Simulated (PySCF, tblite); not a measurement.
**C3H6BrClSi2: geometry, infrared bands and NMR shifts**

Aim: predict the infrared bands and NMR shifts of C3H6BrClSi2 (`C#C[Si@@]([SiH3])(Br)CCl`).

Programs: tblite 0.8.0 and PySCF 2.14.0, with density-fitted response routines of our own. Each step states its level of theory. These are calculated values for one molecule in the gas phase, unless marked as measured. Atoms are numbered from 0 throughout.

### 1 The starting structure

13 atoms, charge 0, multiplicity 1; geometry from: force field or distance geometry start.

Bonds of the start (Å): C0–C1 1.22, C1–Si2 1.80, Si2–Si3 2.23, Si2–Br4 2.27, Si2–C5 1.89, C5–Cl6 1.79, C0–H7 1.06, Si3–H8 1.48, Si3–H9 1.48, Si3–H10 1.46, C5–H11 1.11, C5–H12 1.11.

### 2 Optimising the geometry with GFN2-xTB

Job settings and geometry (Å):

```
{"job": {"kind": "relax", "xc": "GFN2-xTB", "basis": "xTB"}, "charge": 0, "multiplicity": 1}
C      2.678800    -1.242700    -0.526000
C      1.663200    -0.694500    -0.143200
Si     0.151900     0.086900     0.449600
Si    -1.669500    -1.080500    -0.108100
Br     0.157700     0.128600     2.723600
C      0.022400     1.861300    -0.182000
Cl    -0.604800     1.926800    -1.852800
H      3.563200    -1.707500    -0.883900
H     -2.842400    -0.247100     0.225900
H     -1.749100    -2.255000     0.793900
H     -1.680600    -1.500400    -1.506700
H     -0.701200     2.368200     0.488600
H      1.005900     2.356200    -0.080500
```

Started as:

```bash
$ OMP_NUM_THREADS=1 python probes_run.py task.json out
```

One launch serves the whole session: the jobs run in the order shown.

What it wrote:

```text
step      E/eV     max force
  0    -585.44892    2.502
  1    -585.46232    4.789
  2    -585.55991    0.721
  3    -585.58447    0.409
  4    -585.63598    0.611
  5    -585.65163    0.333
  6    -585.66221    0.213
  7    -585.67014    0.267
  8    -585.67909    0.282
  9    -585.68809    0.255
 10    -585.69526    0.218
 11    -585.69994    0.191
 12    -585.70298    0.164
 13    -585.70558    0.161
 14    -585.70817    0.127
 15    -585.71028    0.132
 16    -585.71210    0.136
 17    -585.71395    0.167
 18    -585.71580    0.138
 19    -585.71754    0.163
 20    -585.71897    0.163
 21    -585.72004    0.120
 22    -585.72096    0.084
 23    -585.72186    0.098
 24    -585.72277    0.120
 25    -585.72358    0.100
 26    -585.72407    0.053
 27    -585.72428    0.031
 28    -585.72439    0.027
 29    -585.72447    0.024
 30    -585.72454    0.026
 31    -585.72461    0.028
 32    -585.72467    0.025
 33    -585.72473    0.021
 34    -585.72479    0.021
 35    -585.72486    0.032
 36    -585.72494    0.038
 37    -585.72501    0.027
 38    -585.72507    0.022
 39    -585.72513    0.023
 40    -585.72519    0.034
 41    -585.72528    0.038
 42    -585.72537    0.026
 43    -585.72544    0.020
 44    -585.72549    0.021
 45    -585.72554    0.030
 46    -585.72563    0.036
 47    -585.72574    0.032
 48    -585.72584    0.027
 49    -585.72590    0.019
 50    -585.72595    0.017
 51    -585.72600    0.024
 52    -585.72606    0.030
 53    -585.72613    0.026
 54    -585.72618    0.018
 55    -585.72620    0.010
```

Relaxation path: (not every step is listed)

```csv
step,energy from step 0 (eV),largest force (eV/Å)
0,0.0000,2.5020
1,-0.0134,4.7886
2,-0.1110,0.7205
3,-0.1355,0.4091
4,-0.1871,0.6111
5,-0.2027,0.3330
6,-0.2133,0.2130
7,-0.2212,0.2666
8,-0.2302,0.2824
12,-0.2541,0.1640
16,-0.2632,0.1356
20,-0.2700,0.1625
24,-0.2738,0.1203
28,-0.2755,0.0273
32,-0.2757,0.0250
36,-0.2760,0.0376
40,-0.2763,0.0339
44,-0.2766,0.0210
48,-0.2769,0.0270
50,-0.2770,0.0169
51,-0.2771,0.0242
52,-0.2771,0.0305
53,-0.2772,0.0257
54,-0.2773,0.0185
55,-0.2773,0.0095
```

Distances of close pairs at the start and the end, largest changes first:

```csv
bond,before (Å),after (Å),change (Å)
Si2–Si3,2.234,2.323,+0.089
C1–Si2,1.802,1.851,+0.049
Si2–C5,1.888,1.918,+0.030
C5–H11,1.109,1.089,-0.020
Si3–H9,1.483,1.463,-0.020
C5–H12,1.106,1.088,-0.017
Si3–H8,1.477,1.463,-0.014
C0–C1,1.216,1.203,-0.013
```

The final coordinates are the input of the step that follows.

### 3 Infrared spectrum with GFN2-xTB

Job settings and geometry (Å):

```
{"job": {"kind": "ir", "xc": "GFN2-xTB", "basis": "xTB"}, "charge": 0, "multiplicity": 1}
C      2.720270    -1.161882    -0.516800
C      1.690772    -0.669725    -0.135847
Si     0.082688     0.025421     0.462028
Si    -1.841479    -1.153553    -0.090569
Br     0.417443     0.215627     2.696095
C      0.067013     1.854418    -0.114458
Cl    -0.489274     1.904219    -1.815400
H      3.626302    -1.578293    -0.853105
H     -3.030486    -0.332967     0.143335
H     -1.914828    -2.350909     0.747056
H     -1.768143    -1.543552    -1.495932
H     -0.617051     2.475578     0.461532
H      1.052382     2.316105    -0.089408
```

What it wrote:

```text
mode    cm-1     km/mol
  1      23.0      0.63
  2      32.9      1.84
  3      61.7      1.78
  4      72.6      0.21
  5      82.6      6.02
  6     106.5      9.95
  7     139.2      3.90
  8     181.3      3.34
  9     261.2     35.61
 10     267.2     33.52
 11     342.5     48.16
 12     446.6     33.17
 13     454.3     20.76
 14     485.9     18.22
 15     646.2     19.65
 16     672.0     11.28
 17     679.9     74.27
 18     685.1     34.33
 19     734.2    219.17
 20     750.8     52.61
 21     770.8    469.37
 22     777.0    170.06
 23     785.3    132.28
 24    1087.2      3.99
 25    1189.4      0.12
 26    1429.7      8.99
 27    2195.7     44.02
 28    2260.1    139.98
 29    2269.1    298.53
 30    2289.2    294.72
 31    2976.7      8.71
 32    2981.1      7.05
 33    3356.5      0.38
```

Which atoms move in the most intense modes:

```csv
cm⁻¹,km/mol,atoms
680,74.3,"H7 76 %, C0 15 %"
734,219.2,"H12 22 %, C5 22 %, Si2 19 %, H11 18 %"
771,469.4,"H8 30 %, H10 26 %, H9 23 %"
777,170.1,"H10 43 %, H8 37 %, H9 14 %"
785,132.3,"H9 55 %, H8 23 %, H10 18 %"
2260,140.0,H8 89 %
2269,298.5,H9 89 %
2289,294.7,H10 94 %
```

### 4 Nuclear shieldings: PBE0/pcSseg-1

The job, as its differences from that of step 3:

```diff
@@ -1,2 +1,2 @@
-{"job": {"kind": "ir", "xc": "GFN2-xTB", "basis": "xTB"}, "charge": 0, "multiplicity": 1}
+{"job": {"kind": "nmr", "xc": "PBE0", "basis": "pcSseg-1"}, "charge": 0, "multiplicity": 1}
 C      2.720270    -1.161882    -0.516800
```

Method: GIAO PBE0/pcSseg-1 NMR shielding, non-relativistic, gas phase.

What it wrote:

```text
coarse grid: 56848 points
cycle   1  E = -3730.0381767449  dE = -6.909e-01  |g| = 7.796e-01  |ddm| = 3.581e+00
cycle   2  E = -3730.0395403673  dE = -1.364e-03  |g| = 5.068e-01  |ddm| = 1.054e+00
cycle   3  E = -3730.0856831781  dE = -4.614e-02  |g| = 1.479e-01  |ddm| = 6.828e-01
cycle   4  E = -3730.0915818501  dE = -5.899e-03  |g| = 3.761e-02  |ddm| = 2.002e-01
cycle   5  E = -3730.0918433353  dE = -2.615e-04  |g| = 1.061e-02  |ddm| = 4.094e-02
cycle   6  E = -3730.0918719195  dE = -2.858e-05  |g| = 2.784e-03  |ddm| = 1.229e-02
cycle   7  E = -3730.0918727545  dE = -8.350e-07  |g| = 2.050e-03  |ddm| = 3.263e-03
final grid: 114528 points
cycle   8  E = -3730.0918776659  dE =  4.463e-06  |g| = 4.655e-03  |ddm| = 4.771e-03
cycle   9  E = -3730.0918530249  dE =  2.464e-05  |g| = 1.084e-02  |ddm| = 1.026e-02
cycle  10  E = -3730.0918832316  dE = -3.021e-05  |g| = 3.142e-04  |ddm| = 7.197e-03
cycle  11  E = -3730.0918832559  dE = -2.433e-08  |g| = 2.760e-05  |ddm| = 3.357e-04
cycle  12  E = -3730.0918832561  dE = -2.001e-10  |g| = 8.802e-06  |ddm| = 4.309e-05
converged SCF energy = -3730.0918832561

GIAO shielding tensors (ppm)
atom      isotropic    diamagn.    paramagn.     s11        s22        s33       span
  0 C       79.601     260.396    -180.795     -0.342      3.540    235.606    235.948
  1 C       97.357     260.143    -162.785     -3.686      4.286    291.472    295.158
  2 Si     360.423     877.216    -516.794    315.531    376.486    389.251     73.719
  3 Si     455.036     878.558    -423.522    447.583    451.568    465.957     18.374
  4 Br    2549.312    3124.677    -575.365   2321.202   2508.553   2818.182    496.980
  5 C      146.296     252.825    -106.529    123.671    136.143    179.075     55.404
  6 Cl     920.791    1146.504    -225.712    820.217    854.069   1088.089    267.872
  7 H       29.361      32.948      -3.587     24.274     24.405     39.403     15.130
  8 H       28.044      27.793       0.251     24.660     26.120     33.351      8.691
  9 H       28.132      27.602       0.530     24.453     26.411     33.531      9.078
 10 H       27.826      27.748       0.078     24.038     26.292     33.147      9.110
 11 H       28.516      29.578      -1.062     22.277     29.369     33.902     11.625
 12 H       28.122      29.267      -1.145     22.635     28.453     33.276     10.640
```

It took 69 s on 1 thread of Arm Neoverse N1, shared host; peak memory 0.82 GiB.

Shifts follow as δ = σ(reference) − σ, with reference shieldings (ppm) from runs at the same level and on the same kind of geometry: ¹H TMS 31.72, ¹³C TMS 186.9, ²⁹Si TMS 349.2, ³⁵Cl HCl 950, ⁷⁹Br HBr 2622. The references are single molecules in the gas phase. Atoms listed in one row are averaged.

```
      atoms                                 environment  σ (ppm)  δ (ppm)  δ scaled to CDCl3
         C0                      terminal alkyne carbon     79.6    107.3              102.8
         C1                               alkyne carbon     97.4     89.6               85.5
         C5                 sp3 CH2 bonded to Cl and Si    146.3     40.6               37.7
H8, H9, H10          hydrogen on a silicon bonded to Si    28.00     3.72                  –
        H12  hydrogen on an sp3 CH2 bonded to Cl and Si    28.12     3.60               3.50
        H11  hydrogen on an sp3 CH2 bonded to Cl and Si    28.52     3.20               3.12
         H7        hydrogen on a terminal alkyne carbon    29.36     2.36               2.33
        Si2               silicon bonded to 2 C, Br, Si    360.4    -11.3                  –
        Si3                   silicon bonded to Si, 3 H    455.0   -105.9                  –
        Br4                        bromine bonded to Si     2549       73                  –
        Cl6                        chlorine bonded to C      921       29                  –
```

The scaled column applies a straight-line fit of computed shieldings to shifts measured in CDCl3, with any fitted terms for Cl, Br or S neighbours (root-mean-square error 0.16 ppm for H, 1.9 ppm for C).

The run also stored atomic charges by several schemes (e):

```csv
atoms,Mulliken,IAO,Hirshfeld,ESP fit
C0,-0.20,-0.17,-0.07,-0.35
C1,-0.15,-0.33,-0.16,-0.03
Si2,0.77,0.74,0.30,0.19
Si3,0.28,0.31,0.23,0.24
Br4,-0.37,-0.27,-0.12,-0.14
C5,-0.48,-0.52,-0.13,-0.48
Cl6,-0.16,-0.10,-0.06,-0.09
```

Mayer bond orders: C0–C1 2.55, C1–Si2 0.90, Si2–Si3 0.89, Si2–Br4 0.87, Si2–C5 0.86, C5–Cl6 0.95.

### 5 Summary of results

| quantity | value |
| --- | --- |
| strongest single infrared mode (GFN2-xTB) | 771 cm⁻¹, 469 km/mol |
| zero-point energy (GFN2-xTB) | 45.0 kcal/mol |
| ¹³C shifts against TMS (PBE0/pcSseg-1) | 107.3, 89.6, 40.6 ppm |
| ¹H shifts against TMS (PBE0/pcSseg-1, means over atoms taken as alike) | 3.72, 3.60, 3.20, 2.36 ppm |
| ²⁹Si shifts against TMS (PBE0/pcSseg-1) | -11.3, -105.9 ppm |
| ⁷⁹Br shifts against HBr (PBE0/pcSseg-1) | 73 ppm |
| ³⁵Cl shifts against HCl (PBE0/pcSseg-1) | 29 ppm |

Relaxing lowered the energy by 0.277 eV in 55 steps; the close pair that moved most is Si2–Si3, from 2.234 to 2.323 Å. All 33 modes are real, so the xTB geometry is a minimum. The strongest single mode, at 771 cm⁻¹, has its largest shares on H8, H10 and H9 (the list is cut at 3 atoms). GFN2-xTB is a fitted tight-binding method: band positions and strengths are rough. Its intensities can rank the bands wrongly. At PBE0/pcSseg-1: Shielding is most anisotropic at Br4 (span 497 ppm, paramagnetic term -575 ppm). Spin-orbit coupling is left out, which matters for shieldings and couplings at and beside the heavy atoms.
